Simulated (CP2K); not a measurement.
# CH3ClOSSi (SMILES S[Si]1(Cl)CO1) at PM3, part 2 of 2

CP2K 2026.2.

### Step 3. The distorted shape at the same level

The input, calc.inp:

```
&GLOBAL
 PROJECT_NAME calc
 RUN_TYPE ENERGY
 PRINT_LEVEL MEDIUM
&END GLOBAL

&FORCE_EVAL
 METHOD QUICKSTEP
 &DFT
  CHARGE 0
  MULTIPLICITY 1
  &QS
   METHOD PM3
   EPS_DEFAULT 1.0E-10
   &SE
    &COULOMB
     CUTOFF [angstrom] 50
     RC_RANGE [angstrom] 0
    &END COULOMB
    &EXCHANGE
     CUTOFF [angstrom] 50
     RC_RANGE [angstrom] 0
    &END EXCHANGE
   &END SE
  &END QS
  &POISSON
   PERIODIC NONE
   POISSON_SOLVER ANALYTIC
  &END POISSON
  &SCF
   SCF_GUESS ATOMIC
   EPS_SCF 1.0E-06
   MAX_SCF 150
   ADDED_MOS 4
   &DIAGONALIZATION
    ALGORITHM STANDARD
   &END DIAGONALIZATION
   &MIXING
    METHOD DIRECT_P_MIXING
    ALPHA 0.4
   &END MIXING
  &END SCF
  &PRINT
   &MOMENTS
    PERIODIC F
    REFERENCE COM
    MAX_MOMENT 1
   &END MOMENTS
   &MO ON
    ENERGIES T
    OCCUPATION_NUMBERS T
    NDIGITS 6
    &EACH
     QS_SCF 0
    &END EACH
    ADD_LAST NUMERIC
   &END MO
   &HIRSHFELD OFF
   &END HIRSHFELD
  &END PRINT
 &END DFT
 &SUBSYS
  &CELL
   ABC [angstrom] 12.3 11.9 10.8
   PERIODIC NONE
  &END CELL
  &COORD
   UNIT bohr
   S     -2.6806804     3.1247869     2.2248010
   Si    -0.2376992     0.4963668     0.3865132
   Cl     4.3079331     0.0448621     2.5981656
   C     -1.5108644    -1.8556052    -1.8438549
   O     -0.4008582     0.5686866    -2.7128266
   H     -3.8397629     3.8671469     0.1321561
   H     -0.3973244    -3.4460365    -2.4720188
   H     -3.4905037    -1.9807807    -2.3268122
  &END COORD
  &TOPOLOGY
   &CENTER_COORDINATES
   &END CENTER_COORDINATES
  &END TOPOLOGY
 &END SUBSYS
&END FORCE_EVAL
```

The run is started by

```sh
OMP_NUM_THREADS=1 cp2k.psmp -i calc.inp > calc.out 2>&1
```

The log of the run:

```text
CP2K| version string:                                       CP2K version 2026.2
 CP2K| Input file name                                                  calc.inp

 GLOBAL| Basis set file name                                           BASIS_SET
 GLOBAL| Potential file name                                           POTENTIAL
 GLOBAL| Coordinate file name                                      __STD_INPUT__
 GLOBAL| Method name                                                        CP2K
 GLOBAL| Project name                                                       calc
 GLOBAL| Run type                                                         ENERGY
 GLOBAL| FFT library                                                       FFTW3
 GLOBAL| Diagonalization library                                       ScaLAPACK
 GLOBAL| Global print level                                               MEDIUM
 GLOBAL| Total number of message passing processes                             1
 GLOBAL| Number of threads for this process                                    1
 GLOBAL| CPU model name                                                  UNKNOWN

 CELL| Volume [angstrom^3]:                                          1580.796000
 CELL| Vector a [angstrom]:      12.300     0.000     0.000   |a| =    12.300000
 CELL| Vector b [angstrom]:       0.000    11.900     0.000   |b| =    11.900000
 CELL| Vector c [angstrom]:       0.000     0.000    10.800   |c| =    10.800000
 CELL| Angle (b,c), alpha [degree]:                                    90.000000
 CELL| Angle (a,c), beta  [degree]:                                    90.000000
 CELL| Angle (a,b), gamma [degree]:                                    90.000000
 CELL| Numerically orthorhombic:                                             YES
 CELL| Periodicity                                                          NONE

 GENERATE|  Preliminary Number of Bonds generated:                             0
 GENERATE|  Achieved consistency in connectivity generation.

                                   2008 - 2015

 SEMIEMPIRICAL|                             Coulomb Integral cutoff/taper values
 SEMIEMPIRICAL| Cutoff [a.u.]                                             94.486
 SEMIEMPIRICAL| Taper  [a.u.]                                             94.486
 SEMIEMPIRICAL| Range  [a.u.]                                              0.000

 SEMIEMPIRICAL|                            Exchange Integral cutoff/taper values
 SEMIEMPIRICAL| Cutoff [a.u.]                                             94.486
 SEMIEMPIRICAL| Taper  [a.u.]                                             94.486
 SEMIEMPIRICAL| Range  [a.u.]                                              0.000

 ATOMIC KIND INFORMATION

  1. Atomic kind: S                                     Number of atoms:       1

     Orbital Basis Set                                             Sulfur_STO-6G

       Number of orbital shell sets:                                           2
       Number of orbital shells:                                               2
       Number of primitive Cartesian functions:                               12
       Number of Cartesian basis functions:                                    4
       Number of spherical basis functions:                                    4
       Norm type:                                                              2

     AE Potential information for                                         Sulfur
       Gaussian exponent of the core charge distribution:               1.922338
       Electronic configuration (s p d ...):                       2   4   0   0

  2. Atomic kind: Si                                    Number of atoms:       1

     Orbital Basis Set                                            Silicon_STO-6G

       Number of orbital shell sets:                                           2
       Number of orbital shells:                                               2
       Number of primitive Cartesian functions:                               12
       Number of Cartesian basis functions:                                    4
       Number of spherical basis functions:                                    4
       Norm type:                                                              2

     AE Potential information for                                        Silicon
       Gaussian exponent of the core charge distribution:               1.623245
       Electronic configuration (s p d ...):                       2   2   0   0

  3. Atomic kind: Cl                                    Number of atoms:       1

     Orbital Basis Set                                           Chlorine_STO-6G

       Number of orbital shell sets:                                           2
       Number of orbital shells:                                               2
       Number of primitive Cartesian functions:                               12
       Number of Cartesian basis functions:                                    4
       Number of spherical basis functions:                                    4
       Norm type:                                                              2

     AE Potential information for                                       Chlorine
       Gaussian exponent of the core charge distribution:               2.040608
       Electronic configuration (s p d ...):                       2   5   0   0

  4. Atomic kind: C                                     Number of atoms:       1

     Orbital Basis Set                                             Carbon_STO-6G

       Number of orbital shell sets:                                           2
       Number of orbital shells:                                               2
       Number of primitive Cartesian functions:                               12
       Number of Cartesian basis functions:                                    4
       Number of spherical basis functions:                                    4
       Norm type:                                                              2

     AE Potential information for                                         Carbon
       Gaussian exponent of the core charge distribution:               3.373250
       Electronic configuration (s p d ...):                       2   2   0   0

  5. Atomic kind: O                                     Number of atoms:       1

     Orbital Basis Set                                             Oxygen_STO-6G

       Number of orbital shell sets:                                           2
       Number of orbital shells:                                               2
       Number of primitive Cartesian functions:                               12
       Number of Cartesian basis functions:                                    4
       Number of spherical basis functions:                                    4
       Norm type:                                                              2

     AE Potential information for                                         Oxygen
       Gaussian exponent of the core charge distribution:               3.753049
       Electronic configuration (s p d ...):                       2   4   0   0

  6. Atomic kind: H                                     Number of atoms:       3

     Orbital Basis Set                                           Hydrogen_STO-6G

       Number of orbital shell sets:                                           1
       Number of orbital shells:                                               1
       Number of primitive Cartesian functions:                                6
       Number of Cartesian basis functions:                                    1
       Number of spherical basis functions:                                    1
       Norm type:                                                              2

     AE Potential information for                                       Hydrogen
       Gaussian exponent of the core charge distribution:              12.500000
       Electronic configuration (s p d ...):                       1   0   0   0

 MOLECULE KIND INFORMATION

 All atoms are their own molecule, skipping detailed information

 TOTAL NUMBERS AND MAXIMUM NUMBERS

  Total number of            - Atomic kinds:                                   6
                             - Atoms:                                          8
                             - Shell sets:                                    13
                             - Shells:                                        13
                             - Primitive Cartesian functions:                 78
                             - Cartesian basis functions:                     23
                             - Spherical basis functions:                     23

  Maximum angular momentum of the orbital basis functions:                     1

 MODULE QUICKSTEP: ATOMIC COORDINATES IN ANGSTROM

   Atom Kind Element         X             Y             Z       Z(eff)     Mass
      1    1 S    16      4.607573      7.492145      6.607652   6.0000  32.0650
      2    2 Si   14      5.900343      6.101245      5.634872   4.0000  28.0855
      3    3 Cl   17      8.305788      5.862319      6.805228   7.0000  35.4530
      4    4 C     6      5.226612      4.856635      4.454612   4.0000  12.0107
      5    5 O     8      5.814002      6.139515      3.994772   6.0000  15.9994
      6    6 H     1      3.994212      7.884985      5.500272   1.0000   1.0079
      7    6 H     1      5.815872      4.015015      4.122202   1.0000   1.0079
      8    6 H     1      4.179032      4.790395      4.199042   1.0000   1.0079

 SCF PARAMETERS         Density guess:                                    ATOMIC
                        --------------------------------------------------------
                        max_scf:                                             150
                        max_scf_history:                                       0
                        max_diis:                                              4
                        --------------------------------------------------------
                        eps_scf:                                        1.00E-06
                        eps_scf_history:                                0.00E+00
                        eps_diis:                                       1.00E-01
                        eps_eigval:                                     1.00E-05
                        --------------------------------------------------------
                        level_shift [a.u.]:                             0.000000
                        added MOs                                         4    0
                        --------------------------------------------------------
                        Mixing method:                           DIRECT_P_MIXING
                        --------------------------------------------------------
                        No outer SCF

 PW_GRID| Information for grid number                                          1
 PW_GRID| Cutoff [a.u.]                                                      1.0
 PW_GRID| spherical cutoff:                                                   NO
 PW_GRID|   Bounds   1             -6       5                Points:          12
 PW_GRID|   Bounds   2             -6       5                Points:          12
 PW_GRID|   Bounds   3             -4       4                Points:           9
 PW_GRID| Volume element (a.u.^3)   8.231         Volume (a.u.^3)     10667.7403
 PW_GRID| Grid span                                                    FULLSPACE

 POISSON| Solver                                                        ANALYTIC
 POISSON| Periodicity                                                       NONE

 Extrapolation method: initial_guess

 Number of electrons:                                                         30
 Number of occupied orbitals:                                                 15
 Number of molecular orbitals:                                                19

 Number of orbital functions:                                                 23
 Number of independent orbital functions:                                     23

 SCF WAVEFUNCTION OPTIMIZATION

  Step     Update method      Time    Convergence         Total energy    Change
  ------------------------------------------------------------------------------
     1 P_Mix/Diag. 0.40E+00    0.0     0.79481968       -32.9239526304 -3.29E+01
     2 P_Mix/Diag. 0.40E+00    0.0     0.49232501       -34.6317355024 -1.71E+00
     3 P_Mix/Diag. 0.40E+00    0.0     0.29930596       -35.8472371284 -1.22E+00
     4 P_Mix/Diag. 0.40E+00    0.0     0.18034233       -36.6511062114 -8.04E-01
     5 P_Mix/Diag. 0.40E+00    0.0     0.11090165       -37.1628550399 -5.12E-01
     6 P_Mix/Diag. 0.40E+00    0.0     0.09286512       -37.4818462125 -3.19E-01
     7 DIIS/Diag.  0.70E-02    0.0     0.19727921       -37.6783045992 -1.96E-01
     8 P_Mix/Diag. 0.40E+00    0.0     0.00278421       -37.9849917692 -3.07E-01
     9 DIIS/Diag.  0.16E-03    0.0     0.00241220       -37.9849973480 -5.58E-06
    10 DIIS/Diag.  0.33E-03    0.0     0.00163757       -37.9850114105 -1.41E-05
    11 DIIS/Diag.  0.44E-03    0.0     0.00077117       -37.9850069981  4.41E-06
    12 DIIS/Diag.  0.39E-03    0.0     0.00014050       -37.9850084490 -1.45E-06
    13 DIIS/Diag.  0.39E-03    0.0     0.00379612       -37.9850084910 -4.20E-08
    14 DIIS/Diag.  0.67E-04    0.0     0.00062677       -37.9850155823 -7.09E-06
    15 DIIS/Diag.  0.28E-04    0.0     0.00016738       -37.9850158127 -2.30E-07
    16 DIIS/Diag.  0.15E-04    0.0     0.00009182       -37.9850158397 -2.70E-08
    17 DIIS/Diag.  0.75E-05    0.0     0.00006311       -37.9850158453 -5.64E-09
    18 DIIS/Diag.  0.24E-05    0.0     0.00002222       -37.9850158470 -1.66E-09
    19 DIIS/Diag.  0.63E-06    0.0     0.00000533       -37.9850158471 -1.69E-10
    20 DIIS/Diag.  0.25E-06    0.0     0.00000094       -37.9850158472 -1.51E-11

  *** SCF run converged in    20 steps ***

  Core-core repulsion energy [eV]:                           1722.69052791537956
  Core Hamiltonian energy [eV]:                             -1609.17429863428561
  Two-electron integral energy [eV]:                        -2294.28215259064473
  Electronic energy [eV]:                                   -2756.31537492960797

  Total energy [eV]:                                        -1033.62484701422841

  Atomic reference energy [eV]:                              1031.83700726809184
  Heat of formation [kcal/mol]:                               -41.22856724808432

 MO| EIGENVALUES AND OCCUPATION NUMBERS
 MO|
 MO|  Index      Eigenvalue [a.u.]        Eigenvalue [eV]             Occupation
 MO|      1              -1.957033             -53.253581               2.000000
 MO|      2              -1.370651             -37.297315               2.000000
 MO|      3              -0.994067             -27.049931               2.000000
 MO|      4              -0.940068             -25.580550               2.000000
 MO|      5              -0.608439             -16.556462               2.000000
 MO|      6              -0.599242             -16.306210               2.000000
 MO|      7              -0.569355             -15.492925               2.000000
 MO|      8              -0.553607             -15.064415               2.000000
 MO|      9              -0.449438             -12.229841               2.000000
 MO|     10              -0.432152             -11.759464               2.000000
 MO|     11              -0.414248             -11.272259               2.000000
 MO|     12              -0.391974             -10.666150               2.000000
 MO|     13              -0.379761             -10.333830               2.000000
 MO|     14              -0.377876             -10.282525               2.000000
 MO|     15              -0.347202              -9.447842               2.000000
 MO|     16              -0.099431              -2.705666               0.000000
 MO|     17              -0.045284              -1.232237               0.000000
 MO|     18              -0.013851              -0.376912               0.000000
 MO|     19               0.008098               0.220344               0.000000
 MO| Sum:                                                              30.000000
 MO| E(Fermi):           -0.347202 a.u.         -9.447842 eV
 MO| Band gap:            0.247770 a.u.          6.742176 eV

 POPULATION ANALYSIS

  # Atom   Element   Kind        Atomic population                    Net charge
       1      S         1                 6.120437                     -0.120437
       2      Si        2                 3.166368                      0.833632
       3      Cl        3                 7.297003                     -0.297003
       4      C         4                 4.179239                     -0.179239
       5      O         5                 6.426488                     -0.426488
       6      H         6                 0.966956                      0.033044
       7      H         6                 0.919607                      0.080393
       8      H         6                 0.923903                      0.076097
 # Total charge                          30.000000                     -0.000000

 SE_DIPOLE| Dipole type                                             non-periodic
 SE_DIPOLE| Moment [a.u.]           1.17669320       0.21078930       0.58020704
 SE_DIPOLE| Moment [Debye]          2.99085550       0.53577291       1.47473906
 SE_DIPOLE| Derivative [a.u.]       0.00000000       0.00000000       0.00000000

 ENERGY| Total FORCE_EVAL ( QS ) energy [hartree]            -37.985015847152056

 MEMORY| Estimated peak process memory [MiB]                                 138

 -------------------------------------------------------------------------------
 ----                             MULTIGRID INFO                            ----
 -------------------------------------------------------------------------------
 total grid count     :          4422              cutoff [a.u.]            1.00

 -------------------------------------------------------------------------------
 -                                                                             -
 -                                T I M I N G                                  -
 -                                                                             -
 -------------------------------------------------------------------------------
 SUBROUTINE                       CALLS  ASD         SELF TIME        TOTAL TIME
                                MAXIMUM       AVERAGE  MAXIMUM  AVERAGE  MAXIMUM
 CP2K                                 1  1.0    0.003    0.003    0.037    0.037
 qs_energies                          1  2.0    0.000    0.000    0.029    0.029
 scf_env_do_scf                       1  3.0    0.000    0.000    0.027    0.027
 scf_env_do_scf_inner_loop           20  4.0    0.001    0.001    0.027    0.027
 qs_scf_new_mos                      20  5.0    0.000    0.000    0.019    0.019
 calculate_dm_sparse                 20  6.0    0.000    0.000    0.012    0.012
 cp_dbcsr_plus_fm_fm_t               20  7.0    0.000    0.000    0.011    0.011
 dbcsr_multiply_generic              20  8.0    0.000    0.000    0.009    0.009
 qs_ks_update_qs_env                 20  5.0    0.000    0.000    0.006    0.006
 rebuild_ks_matrix                   20  6.0    0.000    0.000    0.006    0.006
 build_se_fock_matrix                20  7.0    0.000    0.000    0.006    0.006
 make_m2s                            40  9.0    0.000    0.000    0.004    0.004
 build_fock_matrix_coulomb           20  8.0    0.001    0.001    0.004    0.004
 qs_init_subsys                       1  2.0    0.001    0.001    0.004    0.004
 dbcsr_finalize                     353 10.2    0.001    0.001    0.003    0.003
 -------------------------------------------------------------------------------

 -------------------------------------------------------------------------------
```

It took 0.28 s on 1 thread of Arm Neoverse V1, shared host.

### Step 4. Summary of results

What follows sums up all 2 parts.

At PM3:

| quantity | value |
| --- | --- |
| first shape: total energy | -38.03851 Eh |
| first shape: dipole moment | 1.49 D |
| first shape: HOMO energy | -9.15 eV |
| first shape: LUMO energy | -1.98 eV |
| first shape: HOMO–LUMO gap | 7.17 eV |
| first shape: heat of formation | -74.8 kcal/mol |
| distorted shape: total energy | -37.98502 Eh |
| distorted shape: dipole moment | 3.38 D |
| distorted shape: HOMO energy | -9.45 eV |
| distorted shape: LUMO energy | -2.71 eV |
| distorted shape: HOMO–LUMO gap | 6.74 eV |
| distorted shape: heat of formation | -41.2 kcal/mol |
| energy change with the Si2–Cl3 bond stretched from 1.989 to 2.686 Å | 1.456 eV |

With the Si2–Cl3 bond stretched from 1.989 to 2.686 Å the energy rises by 1.46 eV (140 kJ/mol). The first shape isn't relaxed at this level, so the change isn't measured from a minimum.
